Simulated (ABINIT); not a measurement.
# AsS2 (P-3m1) in ABINIT: single point with PBE+D2

Aim: the single point of AsS2 with PBE+D2.

Program: ABINIT 10.8.3 (patched build). These are calculated values, not measurements. Logs are shortened: lines on timing, memory, paths and dates and some standing lists are left out, and cuts for length are marked. The log counts tension as positive stress, the text compression.

### 1 The cell of the first run

Symmetry: P-3m1, No. 164, trigonal system. The conventional cell has a = 3.549 Å, b = 3.549 Å, c = 5.751 Å, α = 90.00°, β = 90.00°, γ = 120.00°. Around As (site symmetry -3m) lie 6 S at 2.50 Å. S (site symmetry 3m) is surrounded by 3 As at 2.50 Å.

The cell was built by a generator and needn't be a form met in nature.

### 2 Single point, PBE+D2 (cell squeezed)

The input, run.abi:

```
# Pseudopotentials
pp_dirpath "./"
pseudos "As.GGA_PBE-dft.xml, S.GGA_PBE-dft.xml"

# Structure
acell 3.5493836067 3.5493836118 5.7514860812 Angstrom
rprim
     1.0000000000     0.0000000000     0.0000000000
    -0.5000000006     0.8660254034     0.0000000000
     0.0000000000     0.0000000000     1.0000000000
ntypat 2
znucl 33 16
natom 3
typat 1 2 2
xred
     0.0000000000     0.0000000000     0.0000000000
     0.3333333300     0.6666666700     0.2500000000
     0.6666666700     0.3333333300     0.7500000000
chkprim 0
chksymtnons 0
tolsym 1.0e-6

# Plane-wave basis
ecut 15.4
pawecutdg 30.8
pawxcdev 0
pawovlp 30

# k points
kptopt 1
ngkpt 6 6 4
nshiftk 1
shiftk 0.0 0.0 0.0

# Exchange and correlation
ixc 11
vdw_xc 5

# Bands and occupations
nband 18
occopt 3
tsmear 0.05 eV

# SCF cycle
nstep 100
tolvrs 1.0e-9

# Output
iomode 3
prtwf 0
prtden 0
prteig 0
prtebands 0
```

Potentials or basis: unnamed-code PAW PBE default generated set, frozen core.

On the command line:

```bash
$ abinit run.abi > log 2>&1
```

run.abo:

```text
[... set-up lines left out ...]
 ETOT  1  -133.86352765564    -1.339E+02 4.693E+00 1.460E+00
 ETOT  2  -134.52525940842    -6.617E-01 9.521E-02 3.413E-01
 ETOT  3  -134.52324735216     2.012E-03 4.891E-02 5.462E-02
 ETOT  4  -134.52295981397     2.875E-04 9.373E-03 1.086E-02
 ETOT  5  -134.52277516775     1.846E-04 4.244E-03 3.844E-04
 ETOT  6  -134.52278556278    -1.040E-05 3.238E-03 1.283E-04
 ETOT  7  -134.52278614015    -5.774E-07 1.115E-03 7.907E-06
 ETOT  8  -134.52278616362    -2.347E-08 1.808E-03 1.606E-06
 ETOT  9  -134.52278618659    -2.297E-08 3.481E-04 8.251E-08
 ETOT 10  -134.52278618743    -8.363E-10 5.103E-04 2.844E-08
 ETOT 11  -134.52278618776    -3.389E-10 3.590E-04 2.957E-09
 ETOT 12  -134.52278618777    -5.855E-12 4.586E-04 1.797E-09
 ETOT 13  -134.52278618777     1.052E-12 3.409E-04 2.870E-10

 At SCF step   13       nres2   =  2.87E-10 < tolvrs=  1.00E-09 =>converged.

 Cartesian components of stress tensor (hartree/bohr^3)
  sigma(1 1)=  1.18910127E-04  sigma(3 2)=  0.00000000E+00
  sigma(2 2)=  1.18910104E-04  sigma(3 1)=  0.00000000E+00
  sigma(3 3)= -2.89658822E-05  sigma(2 1)=  1.76934210E-11

--- !ResultsGS
iteration_state: {dtset: 1, }
comment   : Summary of ground state results
lattice_vectors:
- [  6.7073629,   0.0000000,   0.0000000, ]
- [ -3.3536815,   5.8087467,   0.0000000, ]
- [  0.0000000,   0.0000000,  10.8687335, ]
lattice_lengths: [   6.70736,    6.70736,   10.86873, ]
lattice_angles: [ 90.000,  90.000, 120.000, ] # degrees, (23, 13, 12)
lattice_volume:   4.2346077E+02
convergence: {deltae:  1.052E-12, res2:  2.870E-10, residm:  3.409E-04, diffor: null, }
etotal    :  -1.34522786E+02
entropy   :   0.00000000E+00
fermie    :   7.40355948E-02
cartesian_stress_tensor: # hartree/bohr^3
- [  1.18910127E-04,   1.76934210E-11,   0.00000000E+00, ]
- [  1.76934210E-11,   1.18910104E-04,   0.00000000E+00, ]
- [  0.00000000E+00,   0.00000000E+00,  -2.89658822E-05, ]
pressure_GPa:  -2.0482E+00
xred      :
- [  0.0000E+00,   0.0000E+00,   0.0000E+00, As]
- [  3.3333E-01,   6.6667E-01,   2.5000E-01,  S]
- [  6.6667E-01,   3.3333E-01,   7.5000E-01,  S]
cartesian_forces: # hartree/bohr
- [  2.99746481E-27,   5.68621480E-27,  -0.00000000E+00, ]
- [ -1.17757546E-26,  -3.25103150E-26,  -3.27142398E-04, ]
- [  8.77828979E-27,   2.68241002E-26,   3.27142398E-04, ]
force_length_stats: {min:   6.42789499E-27, max:   3.27142398E-04, mean:   2.18094932E-04, }
...

 Integrated electronic density in atomic spheres:
 ------------------------------------------------
 Atom  Sphere_radius  Integrated_density
    1        2.63806         14.02510296
    2        2.49066          5.19919532
    3        2.49066          5.19919532

================================================================================

 ----iterations are completed or convergence reached----

 Mean square residual over all n,k,spin=   14.392E-07; max=  34.092E-05
 reduced coordinates (array xred) for    3 atoms
       0.000000000000      0.000000000000      0.000000000000
       0.333333333333      0.666666666667      0.250000000000
       0.666666666667      0.333333333333      0.750000000000
 rms dE/dt=  1.6761E-03; max dE/dt=  3.5556E-03; dE/dt below (all hartree)
    1       0.000000000000      0.000000000000      0.000000000000
    2       0.000000000000      0.000000000000      0.003555623541
    3      -0.000000000000     -0.000000000000     -0.003555623541

 cartesian coordinates (angstrom) at end:
    1      0.00000000000000     0.00000000000000     0.00000000000000
    2     -0.00000000311975     2.04923758282030     1.43787152030000
    3      1.77469180179012     1.02461879141015     4.31361456090000

 cartesian forces (hartree/bohr) at end:
    1      0.00000000000000     0.00000000000000    -0.00000000000000
    2     -0.00000000000000    -0.00000000000000    -0.00032714239771
    3      0.00000000000000     0.00000000000000     0.00032714239771
 frms,max,avg= 1.5421641E-04 3.2714240E-04   0.000E+00  0.000E+00  0.000E+00 h/b

 cartesian forces (eV/Angstrom) at end:
    1      0.00000000000000     0.00000000000000    -0.00000000000000
    2     -0.00000000000000    -0.00000000000000    -0.01682233846095
    3      0.00000000000000     0.00000000000000     0.01682233846095
 frms,max,avg= 7.9301264E-03 1.6822338E-02   0.000E+00  0.000E+00  0.000E+00 e/A
 length scales=  6.707362932450  6.707362942087 10.868733510439 bohr
              =  3.549383606700  3.549383611800  5.751486081200 angstroms
 Fermi (or HOMO) energy (hartree) =   0.07404   Average Vxc (hartree)=  -0.35715
 Eigenvalues (hartree) for nkpt=  24  k points:
 kpt#   1, nband= 18, wtk=  0.00694, kpt=  0.0000  0.0000  0.0000 (reduced coord)
  -1.26692   -1.26671   -1.26671   -1.26656   -1.26656   -0.50025   -0.39057   -0.22838
   0.00336    0.00336    0.03017    0.03017    0.03902    0.04044    0.14640    0.17251
   0.17251    0.35906
      occupation numbers for kpt#   1
   2.00000    2.00000    2.00000    2.00000    2.00000    2.00000    2.00000    2.00000
   2.00000    2.00000    2.00000    2.00000    2.00000    2.00000    0.00000    0.00000
   0.00000    0.00000
 prteigrs : prtvol=0 or 1, do not print more k-points.

--- !EnergyTerms
iteration_state     : {dtset: 1, }
comment             : Components of total free energy in Hartree
kinetic             :  1.14699277190375E+01
hartree             :  4.83346885761025E+01
xc                  : -9.97927482518131E+00
Ewald energy        : -6.56511003912189E+01
psp_core            :  4.87114058182964E+00
local_psp           : -9.97420321105231E+01
PAW spherical_terms : -2.38046696066335E+01
VdWaals_dft_d       : -2.08472993957491E-02
internal            : -1.34522167355983E+02
'-kT*entropy'       : -6.17067276069888E-04
total_energy        : -1.34522784423259E+02
total_energy_eV     : -3.66055144582614E+03
...

--- !EnergyTermsDC
iteration_state     : {dtset: 1, }
comment             : '"Double-counting" decomposition of free energy'
band_energy         : -1.52000799975641E+01
Ewald energy        : -6.56511003912189E+01
psp_core            :  4.87114058182964E+00
xc_dc               : -4.90667449075567E+01
PAW spherical_terms : -9.45453710658790E+00
VdWaals_dft_d       : -2.08472993957491E-02
internal            : -1.34522169120494E+02
'-kT*entropy'       : -6.17067276069888E-04
total_energy_dc     : -1.34522786187770E+02
total_energy_dc_eV  : -3.66055149384092E+03
...

--- !EnergyTermsWithPAWCore
iteration_state     : {dtset: 1, }
comment             : 'Components of total free energy, including PAW core contributions'
Total energy        : -3.02945675169542E+03
Total energy DC     : -3.02945675345993E+03
Total energy (eV)   : -8.24357177858790E+04
Total energy DC (eV): -8.24357178338937E+04
...

 Cartesian components of stress tensor (hartree/bohr^3)
  sigma(1 1)=  1.18910127E-04  sigma(3 2)=  0.00000000E+00
  sigma(2 2)=  1.18910104E-04  sigma(3 1)=  0.00000000E+00
  sigma(3 3)= -2.89658822E-05  sigma(2 1)=  1.76934210E-11

-Cartesian components of stress tensor (GPa)         [Pressure= -2.0482E+00 GPa]
- sigma(1 1)=  3.49845672E+00  sigma(3 2)=  0.00000000E+00
- sigma(2 2)=  3.49845604E+00  sigma(3 1)=  0.00000000E+00
- sigma(3 3)= -8.52205678E-01  sigma(2 1)=  5.20558419E-07

== END DATASET(S) ==============================================================
================================================================================

 -outvars: echo values of variables after computation  --------
            acell      6.7073629324E+00  6.7073629421E+00  1.0868733510E+01 Bohr
           etotal     -1.3452278619E+02
            fcart      2.9974648063E-27  5.6862147981E-27 -0.0000000000E+00
                      -1.1775754596E-26 -3.2510315033E-26 -3.2714239771E-04
                       8.7782897898E-27  2.6824100235E-26  3.2714239771E-04
            rprim      1.0000000000E+00  0.0000000000E+00  0.0000000000E+00
                      -5.0000000060E-01  8.6602540340E-01  0.0000000000E+00
                       0.0000000000E+00  0.0000000000E+00  1.0000000000E+00
           strten      1.1891012697E-04  1.1891010389E-04 -2.8965882239E-05
                       0.0000000000E+00  0.0000000000E+00  1.7693421046E-11
           xangst      0.0000000000E+00  0.0000000000E+00  0.0000000000E+00
                      -3.1197535494E-09  2.0492375828E+00  1.4378715203E+00
                       1.7746918018E+00  1.0246187914E+00  4.3136145609E+00
             xred      0.0000000000E+00  0.0000000000E+00  0.0000000000E+00
                       3.3333333333E-01  6.6666666667E-01  2.5000000000E-01
                       6.6666666667E-01  3.3333333333E-01  7.5000000000E-01
 Calculation completed.
```

Run time: 41 s. Hardware: 1 thread of Arm Neoverse V2, shared host; peak memory 0.24 GiB.

Results:

```
Free energy            : -3660.5515 eV
Pressure               : -2.0 GPa
Largest force          : 0.017 eV/Å
Band gap on the k mesh : none (metal or under the smearing width)
```

Forces in eV/Å, atoms in the order of the input:
```
As   0.000  0.000  0.000
S    0.000  0.000 -0.017
S    0.000  0.000  0.017
```

Stress tensor (GPa, compression positive):
```
-3.50  0.00  0.00
 0.00 -3.50  0.00
 0.00  0.00  0.85
```

Caveat: the atomic spheres overlap.
